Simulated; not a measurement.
# In2Ag: one candidate structure, part 2 of 2

Where does In2Ag go from the start given, MoSi2 (C11b) type (I4/mmm, No. 139)?

DFT PBE, scalar-relativistic, plane waves, PAW. Earlier steps stand in the parts before.

## 4. Full relaxation

Contents of input.yaml:

```yaml
crystal:
  lattice:
    - [-1.9121757288, 1.9121757288, 4.8890556773]
    - [1.9121757288, -1.9121757288, 4.8890556773]
    - [1.9121757288, 1.9121757288, -4.8890556773]
  atoms:
    - { symbol: In, position: [0.657708028, 0.657708028, 0.0] }
    - { symbol: In, position: [0.342291972, 0.342291972, 0.0] }
    - { symbol: Ag, position: [0.0, 0.0, 0.0] }
basis:
  ecutwfc: 420
kpoints:
  mp_grid: { grid: [18, 18, 18] }
hamiltonian:
  xc: pbe
scf:
  occupations: { method: gaussian, width: 0.1 }
output:
  forces: true
  stress: true
  eigenvalues: true
relax:
  adjacent_minimum: "off"
  f_tol: 0.01
  max_steps: 80
  cell: { stress_tol: 0.05 }
```

Launch:

```bash
> dft run input.yaml --threads 1 --pin off --max-ram 2560MiB --backend cpu --events-out ev --progress --plain --runs-dir out
```

Output:

```text
Warning: RAYON_NUM_THREADS=1 ignored (pool sized by the plan → 1); use --threads N
basis.fft_grid_basis auto: the FFT boxes are laid along the combinations [[1, 0, 1], [0, 1, 1], [0, 0, 1]] of the cell's own vectors, 3.824, 3.824 and 5.587 Å long. The dense box has 27×27×40 points. Along the cell's own vectors, as sized, it would have 40×40×40, 2.19 times as many. Of the 16 symmetry operations that the crystal satisfies within crystal.symmetry.tolerance (time reversal apart; of a slab, those that keep its plane) the dense box along the cell's own vectors carries 16, and the one as laid loses 12 of those. basis.fft_grid_basis: typed keeps the cell's own vectors: state it where this run's energies or levels are differenced outside the engine with another run's, or held beside a run that keeps those vectors.
[... 9 set-up lines as earlier in the session ...]
Crystal: 3 atoms, lattice volume = 71.506 Å³
Basis set: ecut = 420 eV, 1397 PW (Γ), FFT grids on a1+a3, a2+a3, a3, exchange–correlation on 54×54×80 points (8 copies of the dense FFT grid, shifted against one another)
Bands: 27, of which v1, the nominal top of the filled ones, is band 23 counted from 1 (22 counted from 0)
[... 1 set-up line as earlier in the session ...]
Space group: I4/mmm (ITA 139), of the structure as read, at distance tolerance 4.2e-5 Å
k-points: 480 of 5832
[... 8 set-up lines as earlier in the session ...]
SCF iter   1: F=—  HF=-18786.084089 eV  |F-HF|=—  |Δ(HF+E_count)|=         —  Δρ=8.78e-4  dr2=1.01e-3  ethr=1.77e-3  ⟨swp⟩=5.9  Hψ=51702  notcnv=0
preconditioner: auto → Kerker (q_TF=auto, 2.526 Å⁻¹)  [metal: Δε(μ)=0.003 eV  Ē_g=13.132 eV  σ=0.100 eV  W_gap=0.02  n_scr=14 (ndim 8)  ℏωp=26.7 eV  f_vac=0.000  D(μ)=1.36/eV (n_scr^D=10)]
SCF iter   2: F=—  HF=-18786.084671 eV  |F-HF|=—  |Δ(HF+E_count)|=   5.82e-4  Δρ=5.99e-4  dr2=5.89e-4  ethr=2.25e-6  ⟨swp⟩=3.0  Hψ=28287  notcnv=0
SCF iter   3: F=—  HF=-18786.084586 eV  |F-HF|=—  |Δ(HF+E_count)|=   8.54e-5  Δρ=1.40e-4  dr2=2.70e-5  ethr=1.31e-6  ⟨swp⟩=2.0  Hψ=14951  notcnv=0
SCF iter   4: F=—  HF=-18786.084571 eV  |F-HF|=—  |Δ(HF+E_count)|=   1.50e-5  Δρ=6.18e-5  dr2=2.32e-6  ethr=6.01e-8  ⟨swp⟩=2.4  Hψ=19182  notcnv=0
SCF iter   5: F=—  HF=-18786.084572 eV  |F-HF|=—  |Δ(HF+E_count)|=   1.15e-6  Δρ=2.27e-5  dr2=4.84e-7  ethr=5.16e-9  ⟨swp⟩=2.0  Hψ=17981  notcnv=0
SCF iter   6: F=-18786.084572 eV  HF=-18786.084572 eV  |F-HF|=2.72e-8  |Δ(HF+E_count)|=   8.31e-9  Δρ=9.36e-6  dr2=5.66e-8  ethr=2.22e-10  ⟨swp⟩=4.4  Hψ=57925  notcnv=0
SCF 1 converged in 6 iterations: F = -18786.084572 eV  dr2 = 5.66e-8
relax step   1: F+E_penalty+E_count = -18786.08457175 eV  Δ(F+E_penalty+E_count) = +0.000e0 eV  max|allowed force component| = 8.893e-2 eV/Å  Δτ_max = 0.0000 Å  P = -0.237 GPa  Ω = 71.506 Å³  (6 SCF iters, dr2 threshold 1.00e-7 eV, accepted)
Crystal: 3 atoms, lattice volume = 71.007 Å³
Basis set: ecut = 420 eV, 1365 PW (Γ), FFT grids on a1+a3, a2+a3, a3, exchange–correlation on 54×54×80 points (8 copies of the dense FFT grid, shifted against one another)
[... 2 set-up lines as earlier in the session ...]
iter 1 solved again at ethr=1.99e-6 eV; its pass at ethr=3.10e-3 eV (dr2=8.94e-4 eV) is discarded
SCF iter   1: F=—  HF=-18786.087000 eV  |F-HF|=—  |Δ(HF+E_count)|=         —  Δρ=9.11e-4  dr2=8.61e-4  ethr=1.99e-6  ⟨swp⟩=1.9  Hψ=66466  notcnv=0
preconditioner: auto → Kerker (q_TF=auto, 2.529 Å⁻¹)  [metal: Δε(μ)=0.006 eV  Ē_g=13.150 eV  σ=0.100 eV  W_gap=0.03  n_scr=14 (ndim 8)  ℏωp=26.8 eV  f_vac=0.000  D(μ)=1.31/eV (n_scr^D=10)]
SCF iter   2: F=—  HF=-18786.086840 eV  |F-HF|=—  |Δ(HF+E_count)|=   1.60e-4  Δρ=4.51e-4  dr2=2.61e-4  ethr=1.91e-6  ⟨swp⟩=2.0  Hψ=21755  notcnv=0
SCF iter   3: F=—  HF=-18786.086781 eV  |F-HF|=—  |Δ(HF+E_count)|=   5.89e-5  Δρ=1.48e-4  dr2=4.64e-5  ethr=5.80e-7  ⟨swp⟩=2.5  Hψ=21777  notcnv=0
SCF iter   4: F=—  HF=-18786.086772 eV  |F-HF|=—  |Δ(HF+E_count)|=   9.45e-6  Δρ=6.37e-5  dr2=4.56e-6  ethr=1.03e-7  ⟨swp⟩=2.0  Hψ=15601  notcnv=0
SCF iter   5: F=-18786.086771 eV  HF=-18786.086771 eV  |F-HF|=5.08e-8  |Δ(HF+E_count)|=   1.14e-6  Δρ=1.88e-5  dr2=2.88e-7  ethr=6.67e-10  ⟨swp⟩=3.9  Hψ=57626  notcnv=0
SCF 2 converged in 5 iterations: F = -18786.086771 eV  dr2 = 2.88e-7
relax step   2: F+E_penalty+E_count = -18786.08677072 eV  Δ(F+E_penalty+E_count) = -2.199e-3 eV  max|allowed force component| = 2.041e-2 eV/Å  Δτ_max = 0.0177 Å  P = +0.003 GPa  Ω = 71.007 Å³  energy of the carried Pulay correction = +1.528e-4 eV  (5 SCF iters, dr2 threshold 3.00e-7 eV, accepted)
Crystal: 3 atoms, lattice volume = 71.017 Å³
iter 1 solved again at ethr=2.44e-8 eV; its pass at ethr=3.10e-3 eV (dr2=1.10e-5 eV) is discarded
SCF iter   1: F=—  HF=-18786.086924 eV  |F-HF|=—  |Δ(HF+E_count)|=         —  Δρ=1.39e-4  dr2=6.31e-6  ethr=2.44e-8  ⟨swp⟩=3.0  Hψ=66181  notcnv=0
preconditioner: auto → Kerker (q_TF=auto, 2.529 Å⁻¹)  [metal: Δε(μ)=0.001 eV  Ē_g=13.154 eV  σ=0.100 eV  W_gap=0.01  n_scr=14 (ndim 8)  ℏωp=26.8 eV  f_vac=0.000  D(μ)=1.32/eV (n_scr^D=10)]
SCF iter   2: F=—  HF=-18786.086920 eV  |F-HF|=—  |Δ(HF+E_count)|=   3.36e-6  Δρ=7.01e-5  dr2=1.80e-6  ethr=1.40e-8  ⟨swp⟩=2.0  Hψ=17474  notcnv=0
SCF iter   3: F=—  HF=-18786.086920 eV  |F-HF|=—  |Δ(HF+E_count)|=   2.00e-8  Δρ=1.74e-5  dr2=2.11e-7  ethr=3.99e-9  ⟨swp⟩=2.0  Hψ=18019  notcnv=0
SCF iter   4: F=—  HF=-18786.086920 eV  |F-HF|=—  |Δ(HF+E_count)|=   1.73e-8  Δρ=8.02e-6  dr2=6.64e-8  ethr=4.69e-10  ⟨swp⟩=2.0  Hψ=22562  notcnv=0
SCF iter   5: F=-18786.086920 eV  HF=-18786.086920 eV  |F-HF|=3.72e-9  |Δ(HF+E_count)|=   1.22e-8  Δρ=2.14e-6  dr2=6.76e-9  ethr=5.79e-11  ⟨swp⟩=5.0  Hψ=46669  notcnv=0
SCF 3 converged in 5 iterations: F = -18786.086920 eV  dr2 = 6.76e-9
relax step   3: F+E_penalty+E_count = -18786.08692044 eV  Δ(F+E_penalty+E_count) = -1.497e-4 eV  max|allowed force component| = 7.152e-3 eV/Å  Δτ_max = 0.0030 Å  P = +0.008 GPa  Ω = 71.017 Å³  energy of the carried Pulay correction = +1.500e-4 eV  (5 SCF iters, dr2 threshold 2.60e-8 eV, accepted)
[... from here on, the SCF cycles and remarks between the steps are left out ...]
relax step   4: F+E_penalty+E_count = -18786.08742405 eV  Δ(F+E_penalty+E_count) = -5.036e-4 eV  max|allowed force component| = 2.366e-2 eV/Å  Δτ_max = 0.0096 Å  P = +0.028 GPa  Ω = 71.047 Å³  energy of the carried Pulay correction = +1.405e-4 eV  (6 SCF iters, dr2 threshold 3.93e-8 eV, accepted)
relax step   5: F+E_penalty+E_count = -18786.08856599 eV  Δ(F+E_penalty+E_count) = -1.142e-3 eV  max|allowed force component| = 4.113e-2 eV/Å  Δτ_max = 0.0113 Å  P = +0.065 GPa  Ω = 71.112 Å³  energy of the carried Pulay correction = +1.206e-4 eV  (6 SCF iters, dr2 threshold 9.04e-8 eV, accepted)
relax step   6: F+E_penalty+E_count = -18786.09272714 eV  Δ(F+E_penalty+E_count) = -4.161e-3 eV  max|allowed force component| = 6.781e-2 eV/Å  Δτ_max = 0.0219 Å  P = +0.148 GPa  Ω = 71.219 Å³  energy of the carried Pulay correction = +8.774e-5 eV  (6 SCF iters, dr2 threshold 3.00e-7 eV, accepted)
relax step   7: F+E_penalty+E_count = -18786.10431480 eV  Δ(F+E_penalty+E_count) = -1.159e-2 eV  max|allowed force component| = 1.519e-1 eV/Å  Δτ_max = 0.0386 Å  P = +0.298 GPa  Ω = 71.343 Å³  energy of the carried Pulay correction = +4.981e-5 eV  (6 SCF iters, dr2 threshold 3.00e-7 eV, accepted)
relax step   8: F+E_penalty+E_count = -18786.11925835 eV  Δ(F+E_penalty+E_count) = -1.494e-2 eV  max|allowed force component| = 2.238e-1 eV/Å  Δτ_max = 0.0267 Å  P = +0.341 GPa  Ω = 71.512 Å³  energy of the carried Pulay correction = -1.934e-6 eV  (6 SCF iters, dr2 threshold 3.00e-7 eV, accepted)
relax step   9: F+E_penalty+E_count = -18786.12627495 eV  Δ(F+E_penalty+E_count) = -7.017e-3 eV  max|allowed force component| = 2.527e-1 eV/Å  Δτ_max = 0.0080 Å  P = +0.251 GPa  Ω = 71.531 Å³  energy of the carried Pulay correction = -7.623e-6 eV  (5 SCF iters, dr2 threshold 3.00e-7 eV, accepted)
relax step  10: F+E_penalty+E_count = -18786.14093804 eV  Δ(F+E_penalty+E_count) = -1.466e-2 eV  max|allowed force component| = 4.779e-2 eV/Å  Δτ_max = 0.0397 Å  P = -0.118 GPa  Ω = 71.305 Å³  energy of the carried Pulay correction = +6.133e-5 eV  (6 SCF iters, dr2 threshold 3.00e-7 eV, accepted)
relax step  11: F+E_penalty+E_count = -18786.14178119 eV  Δ(F+E_penalty+E_count) = -8.431e-4 eV  max|allowed force component| = 5.513e-4 eV/Å  Δτ_max = 0.0105 Å  P = +0.075 GPa  Ω = 70.851 Å³  energy of the carried Pulay correction = +2.011e-4 eV  (6 SCF iters, dr2 threshold 1.43e-7 eV, accepted)
relax step  12: F+E_penalty+E_count = -18786.14177474 eV  Δ(F+E_penalty+E_count) = +6.450e-6 eV  max|allowed force component| = 5.549e-4 eV/Å  Δτ_max = 0.0006 Å  P = -0.002 GPa  Ω = 70.976 Å³  energy of the carried Pulay correction = +1.626e-4 eV  (5 SCF iters, dr2 threshold 1.59e-8 eV, accepted)
relax step  13: F+E_penalty+E_count = -18786.15282948 eV  Δ(F+E_penalty+E_count) = -1.105e-2 eV  max|allowed force component| = 1.544e-4 eV/Å  Δτ_max = 0.0000 Å  P = +0.329 GPa  Ω = 70.976 Å³  stress off target by 9.72e-1 GPa  SCF on the basis re-selected at this cell (its energy is not comparable with the rows above)  (7 SCF iters)
relax step  14: F+E_penalty+E_count = -18786.16199449 eV  Δ(F+E_penalty+E_count) = -9.165e-3 eV  max|allowed force component| = 2.089e-2 eV/Å  Δτ_max = 0.0018 Å  P = +0.236 GPa  Ω = 70.989 Å³  energy of the carried Pulay correction = -5.260e-6 eV  (5 SCF iters, dr2 threshold 3.00e-7 eV, accepted)
relax step  15: F+E_penalty+E_count = -18786.17904037 eV  Δ(F+E_penalty+E_count) = -1.705e-2 eV  max|allowed force component| = 1.764e-2 eV/Å  Δτ_max = 0.0063 Å  P = +0.191 GPa  Ω = 70.916 Å³  energy of the carried Pulay correction = +1.392e-5 eV  (6 SCF iters, dr2 threshold 3.00e-7 eV, accepted)
relax step  16: F+E_penalty+E_count = -18786.19459755 eV  Δ(F+E_penalty+E_count) = -1.556e-2 eV  max|allowed force component| = 2.037e-2 eV/Å  Δτ_max = 0.0022 Å  P = +0.137 GPa  Ω = 70.623 Å³  energy of the carried Pulay correction = +9.863e-5 eV  (6 SCF iters, dr2 threshold 3.00e-7 eV, accepted)
relax step  17: F+E_penalty+E_count = -18786.19832192 eV  Δ(F+E_penalty+E_count) = -3.724e-3 eV  max|allowed force component| = 1.177e-2 eV/Å  Δτ_max = 0.0059 Å  P = +0.114 GPa  Ω = 70.066 Å³  energy of the carried Pulay correction = +2.640e-4 eV  (6 SCF iters, dr2 threshold 3.00e-7 eV, accepted)
relax step  18: F+E_penalty+E_count = -18786.20041157 eV  Δ(F+E_penalty+E_count) = -2.090e-3 eV  max|allowed force component| = 8.670e-3 eV/Å  Δτ_max = 0.0018 Å  P = +0.030 GPa  Ω = 70.394 Å³  energy of the carried Pulay correction = +1.659e-4 eV  (5 SCF iters, dr2 threshold 2.99e-7 eV, accepted)
relax step  19: F+E_penalty+E_count = -18786.20044242 eV  Δ(F+E_penalty+E_count) = -3.085e-5 eV  max|allowed force component| = 2.042e-3 eV/Å  Δτ_max = 0.0027 Å  P = -0.101 GPa  Ω = 70.562 Å³  energy of the carried Pulay correction = +1.152e-4 eV  (5 SCF iters, dr2 threshold 5.35e-8 eV, accepted)
relax step  20: F+E_penalty+E_count = -18786.20053528 eV  Δ(F+E_penalty+E_count) = -9.287e-5 eV  max|allowed force component| = 1.012e-2 eV/Å  Δτ_max = 0.0007 Å  P = +0.066 GPa  Ω = 70.340 Å³  energy of the carried Pulay correction = +1.822e-4 eV  (5 SCF iters, dr2 threshold 5.48e-8 eV, accepted)
relax step  21: F+E_penalty+E_count = -18786.20055083 eV  Δ(F+E_penalty+E_count) = -1.555e-5 eV  max|allowed force component| = 3.642e-4 eV/Å  Δτ_max = 0.0016 Å  P = +0.001 GPa  Ω = 70.414 Å³  energy of the carried Pulay correction = +1.599e-4 eV  (5 SCF iters, dr2 threshold 1.12e-8 eV, accepted)
relax step  22: F+E_penalty+E_count = -18786.20224674 eV  Δ(F+E_penalty+E_count) = -1.696e-3 eV  max|allowed force component| = 1.655e-4 eV/Å  Δτ_max = 0.0000 Å  P = +0.076 GPa  Ω = 70.414 Å³  stress off target by 2.41e-1 GPa  SCF on the basis re-selected at this cell (its energy is not comparable with the rows above)  (7 SCF iters)
relax step  23: F+E_penalty+E_count = -18786.20253644 eV  Δ(F+E_penalty+E_count) = -2.897e-4 eV  max|allowed force component| = 3.661e-4 eV/Å  Δτ_max = 0.0001 Å  P = +0.023 GPa  Ω = 70.459 Å³  energy of the carried Pulay correction = -1.345e-5 eV  (4 SCF iters, dr2 threshold 1.46e-7 eV, accepted)
relax step  24: F+E_penalty+E_count = -18786.20254849 eV  Δ(F+E_penalty+E_count) = -1.205e-5 eV  max|allowed force component| = 1.027e-4 eV/Å  Δτ_max = 0.0001 Å  P = -0.016 GPa  Ω = 70.509 Å³  energy of the carried Pulay correction = -2.873e-5 eV  (5 SCF iters, dr2 threshold 1.29e-8 eV, accepted)
iter 1 solved again at ethr=5.88e-9 eV; its pass at ethr=3.10e-3 eV (dr2=2.64e-6 eV) is discarded
SCF iter   1: F=—  HF=-18786.202580 eV  |F-HF|=—  |Δ(HF+E_count)|=         —  Δρ=1.15e-5  dr2=1.86e-8  ethr=5.88e-9  ⟨swp⟩=4.1  Hψ=93267  notcnv=0
preconditioner: auto → Kerker (q_TF=auto, 2.532 Å⁻¹)  [metal: Δε(μ)=0.005 eV  Ē_g=13.362 eV  σ=0.100 eV  W_gap=0.03  n_scr=20 (ndim 8)  ℏωp=26.9 eV  f_vac=0.000  D(μ)=1.18/eV (n_scr^D=2)]
SCF iter   2: F=—  HF=-18786.202580 eV  |F-HF|=—  |Δ(HF+E_count)|=   1.77e-7  Δρ=6.04e-6  dr2=5.00e-9  ethr=4.14e-11  ⟨swp⟩=2.1  Hψ=22662  notcnv=0
SCF iter   3: F=—  HF=-18786.202580 eV  |F-HF|=—  |Δ(HF+E_count)|=   7.66e-9  Δρ=6.74e-7  dr2=3.58e-10  ethr=1.11e-11  ⟨swp⟩=2.6  Hψ=22290  notcnv=0
SCF iter   4: F=—  HF=-18786.202580 eV  |F-HF|=—  |Δ(HF+E_count)|=  5.46e-11  Δρ=1.95e-7  dr2=8.43e-11  ethr=1.00e-12  ⟨swp⟩=2.1  Hψ=16414  notcnv=0
SCF iter   5: F=-18786.202580 eV  HF=-18786.202580 eV  |F-HF|=1.46e-11  |Δ(HF+E_count)|=  1.09e-11  Δρ=7.39e-8  dr2=1.47e-11  ethr=1.00e-12  ⟨swp⟩=5.6  Hψ=55283  notcnv=0
SCF 25 converged in 5 iterations: F = -18786.202580 eV  dr2 = 1.47e-11
relax step  25: F+E_penalty+E_count = -18786.20257981 eV  Δ(F+E_penalty+E_count) = -3.132e-5 eV  max|allowed force component| = 1.085e-4 eV/Å  Δτ_max = 0.0000 Å  P = -0.016 GPa  Ω = 70.509 Å³  stress off target by 2.10e-2 GPa  SCF on the basis re-selected at this cell (its energy is not comparable with the rows above)  (5 SCF iters)
basis re-selected at this cell: Δ(F+E_penalty+E_count) = -3.132e-5 eV, ΔP = -0.000 GPa vs the last step (what re-selecting the basis moved, of the pressure what is left beyond the Pulay correction that the steps carried, after the strain that the cell walked since its last selection, with what the two solves' SCF thresholds leave and, on support functions, any second-order correction that the steps lacked; it is no measure of the basis error at this ecutwfc). This SCF's stress stands 2.10e-2 GPa from its target on what of the cell is left free (relax.cell.stress_tol is 5.00e-2 GPa) and its largest allowed force component is 1.08e-4 eV/Å (relax.f_tol is 1.00e-2 eV/Å): within both
SCF converged after 5 iterations
Free energy (F): -18786.202580 eV
Harris-Foulkes:  -18786.202580 eV  (|F-HF|=1.46e-11)
Internal energy: -18786.196674 eV  (E = F + TS)
E sigma→0 (E₀):  -18786.199627 eV
Entropy (-TS):   -0.005906 eV (-1.969 meV/atom)
Fermi energy:    11.829093 eV
--- Per-component energies (eV) ---
  E_band       = -351.756046
  E_kinetic    = 1009.836638
  E_local      = -5138.053185  (includes V_loc(G=0)·N_el)
  E_nonlocal   = 812.530891
  E_hartree    = 2204.787065
  E_xc         = -616.131846
  E_vxc        = -433.976667  (∫ρ·V_xc dr)
  E_paw        = -12207.634294  (= ΣΔE_a)
  E_vpaw       = -1011.668014  (= ΣTr[D̂ρ^β])
  E_aug_tail   = 0.000361  (compensation charges beyond the density's cutoff)
  E_ewald      = -4851.532305
  E_smearing   = -0.005906  (= −TS)
  E_closure    = 0.000000  (closes the sum)
  Σ components = -18786.202580   (vs F -18786.202580, Δ=0.00e0)
--- Forces (eV/Å), atoms counted from 1 ---
  atom   1  In    -0.00000000     0.00000000     0.00010847
  atom   2  In     0.00000000     0.00000000    -0.00010847
  atom   3  Ag     0.00000000     0.00000000     0.00000000
  max |Σ_I F_I| component: 4.34e-18 eV/Å
--- Stress (GPa, compression-positive) ---
       -0.020998       0.000000       0.000000
        0.000000      -0.020998      -0.000000
        0.000000      -0.000000      -0.007396
  P = ⅓ Tr σ = -0.0165 GPa (-0.165 kbar)
--- Band table (eV; the first three rows and the last of 480) ---
  k-point 0: bands = ["-80.4741", "-43.9693", "-43.9354", "-43.9354", "-3.0079", "-2.9431", "-2.8419", "-2.7822", "-2.7060", "-2.7060", "-2.5969", "-2.5774", "-2.5774", "-2.5540", "2.6338", "5.9111", "6.3062", "6.5272", "7.3178", "7.3178", "7.6312", "8.0785", "17.2253", "17.8079", "17.8079", "18.1428", "18.1428"]
  k-point 1: bands = ["-80.4740", "-43.9693", "-43.9359", "-43.9359", "-2.9930", "-2.9296", "-2.8336", "-2.7770", "-2.7111", "-2.7046", "-2.6102", "-2.5819", "-2.5799", "-2.5613", "2.7266", "5.9189", "6.3679", "6.5571", "7.3003", "7.3997", "7.6049", "8.1366", "16.6834", "17.1621", "17.5206", "17.6810", "17.8642"]
  k-point 2: bands = ["-80.4739", "-43.9690", "-43.9373", "-43.9373", "-2.9496", "-2.8906", "-2.8113", "-2.7630", "-2.7257", "-2.7002", "-2.6446", "-2.5979", "-2.5867", "-2.5819", "3.0049", "5.9487", "6.5313", "6.6458", "7.2491", "7.5246", "7.6402", "8.3312", "15.6323", "16.0356", "16.4951", "16.7007", "18.1188"]
  k-point 479: bands = ["-80.4741", "-43.9693", "-43.9354", "-43.9354", "-3.0132", "-2.9376", "-2.8772", "-2.7436", "-2.7097", "-2.7097", "-2.5946", "-2.5738", "-2.5738", "-2.5563", "3.3684", "3.8445", "6.5272", "6.7530", "7.3266", "7.3266", "7.6313", "10.9790", "12.6944", "16.7008", "16.7008", "20.5123", "20.5123"]
--- Relaxed structure (22 steps of the walk, 22 accepted, 3 SCFs on fresh bases) ---
  F+E_penalty+E_count = -18786.20257981 eV   max|allowed force component| = 1.085e-4 eV/Å   (the final SCF, on the basis selected at the relaxed cell)
  cell:  # Å, volume = 70.5094 Å³
    - [-1.640001209019854, 1.640001209019854, 6.553886007994651]
    - [1.640001209019854, -1.640001209019854, 6.553886007994651]
    - [1.640001209019854, 1.640001209019854, -6.553886007994651]
  atoms:
    - { symbol: In, position: [0.6527653047519951, 0.6527653047519951, 1.4947965611331335e-33] }
    - { symbol: In, position: [0.34723469524800504, 0.34723469524800504, -4.659383397404797e-34] }
    - { symbol: Ag, position: [3.6960176771952355e-21, 3.696017677195343e-21, 4.624825515203052e-34] }
```

It took 13 min on 1 thread of AMD EPYC 7B13 (Zen 3), shared host; peak memory 0.95 GiB.

Relaxation path:

| step | energy from step 1 (eV/cell) | largest force component (eV/Å) | pressure (GPa) | volume (Å³) |
| --- | --- | --- | --- | --- |
| 1 | 0.0000 | 0.0889 | -0.24 | 71.51 |
| 2 | -0.0022 | 0.0204 | 0.00 | 71.01 |
| 3 | -0.0023 | 0.0072 | 0.01 | 71.02 |
| 4 | -0.0029 | 0.0237 | 0.03 | 71.05 |
| 5 | -0.0040 | 0.0411 | 0.07 | 71.11 |
| 6 | -0.0082 | 0.0678 | 0.15 | 71.22 |
| 7 | -0.0197 | 0.1519 | 0.30 | 71.34 |
| 8 | -0.0347 | 0.2238 | 0.34 | 71.51 |
| 9 | -0.0417 | 0.2527 | 0.25 | 71.53 |
| 10 | -0.0564 | 0.0478 | -0.12 | 71.30 |
| 11 | -0.0572 | 0.0006 | 0.07 | 70.85 |
| 12 | -0.0572 | 0.0006 | 0.00 | 70.98 |
| 13 | -0.0683 | 0.0002 | 0.33 | 70.98 |
| 14 | -0.0774 | 0.0209 | 0.24 | 70.99 |
| 15 | -0.0945 | 0.0176 | 0.19 | 70.92 |
| 16 | -0.1100 | 0.0204 | 0.14 | 70.62 |
| 17 | -0.1138 | 0.0118 | 0.11 | 70.07 |
| 18 | -0.1158 | 0.0087 | 0.03 | 70.39 |
| 19 | -0.1159 | 0.0020 | -0.10 | 70.56 |
| 20 | -0.1160 | 0.0101 | 0.07 | 70.34 |
| 21 | -0.1160 | 0.0004 | 0.00 | 70.41 |
| 22 | -0.1177 | 0.0002 | 0.08 | 70.41 |
| 23 | -0.1180 | 0.0004 | 0.02 | 70.46 |
| 24 | -0.1180 | 0.0001 | -0.02 | 70.51 |
| 25 | -0.1180 | 0.0001 | -0.02 | 70.51 |

Step 1 is the start. Steps 13, 22, 25 each repeat the geometry before them on a plane-wave basis chosen anew, so the energy can jump there without any move.

Lengths and angles in the start's conventional setting:

|  | before | after | change |
| --- | --- | --- | --- |
| a (Å) | 3.824 | 3.280 | -14.2 % |
| b (Å) | 3.824 | 3.280 | -14.2 % |
| c (Å) | 9.778 | 13.108 | +34.1 % |
| volume (Å³/atom) | 23.84 | 23.50 | -1.4 % |
| shortest distance (Å) | 3.084 | 3.064 | -0.7 % |
| space group (0.01 Å) | I4/mmm | I4/mmm | same |

Forces and stress were held to the start's 16 operations: a distortion of lower symmetry was not tested.

## 5. The same system, input altered

Contents of input.yaml:

```yaml
crystal:
  lattice:
    - [-1.640001209, 1.640001209, 6.553886008]
    - [1.640001209, -1.640001209, 6.553886008]
    - [1.640001209, 1.640001209, -6.553886008]
  atoms:
    - { symbol: In, position: [0.6527653048, 0.6527653048, 0.0] }
    - { symbol: In, position: [0.3472346952, 0.3472346952, 0.0] }
    - { symbol: Ag, position: [0.0, 0.0, 0.0] }
basis:
  ecutwfc: 420
kpoints:
  mp_grid: { grid: [18, 18, 18] }
hamiltonian:
  xc: pbe
scf:
  occupations: { method: fermi_dirac, width: 0.3 }
  n_extra_bands: 0
  max_iter: 75
output:
  forces: true
  eigenvalues: true
  stress: true
```

Launch:

```bash
> dft run input.yaml --threads 1 --pin off --max-ram 2560MiB --backend cpu --events-out ev --progress --plain --runs-dir out
```

Output:

```text
Error: inconsistent input (scf.n_extra_bands, scf.occupations.method): n_bands = 23 leaves no empty band above the 23 bands per channel that the deck's 45 electrons occupy, and the occupations search for the Fermi level (a smearing at a finite width, or tetrahedra): a level found among occupied bands alone can fill a metal as an insulator; raise scf.n_extra_bands until at least 24 bands are solved (omitted, it auto-derives to 29) (see scf.n_extra_bands in the input reference)
```

Run time: 0.09 s. Hardware: 1 thread of AMD EPYC 7B13 (Zen 3), shared host; peak memory 0.094 GiB.

## 6. Diagnosis

Nothing was computed: the input was turned down at the start. It says: «inconsistent input (scf.n_extra_bands, scf.occupations.method): n_bands = 23 leaves no empty band above the 23 bands per channel that the deck's 45 electrons occupy ...»

The suspect setting: scf.occupations.method is fermi_dirac; scf.occupations.width is 0.3; scf.n_extra_bands is 0. The band count leaves no room above the highest filled state.


## 7. Results

The summary covers parts 1 to 2. Changes of volume or cell count from the first structure of part 1.

Formation energies count from the elements, computed with the same settings in runs not shown here.

| quantity | value |
| --- | --- |
| cell (conventional) | a = 3.280 Å, b = 3.280 Å, c = 13.108 Å, α = 90.00°, β = 90.00°, γ = 90.00° |
| space group | I4/mmm (No. 139) |
| volume | 23.50 Å³/atom |
| gap on the mesh | none (metal) |
| formation energy from the elements | +0.014 eV/atom |

In words: The space group stayed I4/mmm, and from the first guess the volume went from 21.66 to 23.50 Å³/atom. The formation energy of +0.01 eV/atom is positive, so the elements lie lower than this structure; another structure of the compound can lie lower.
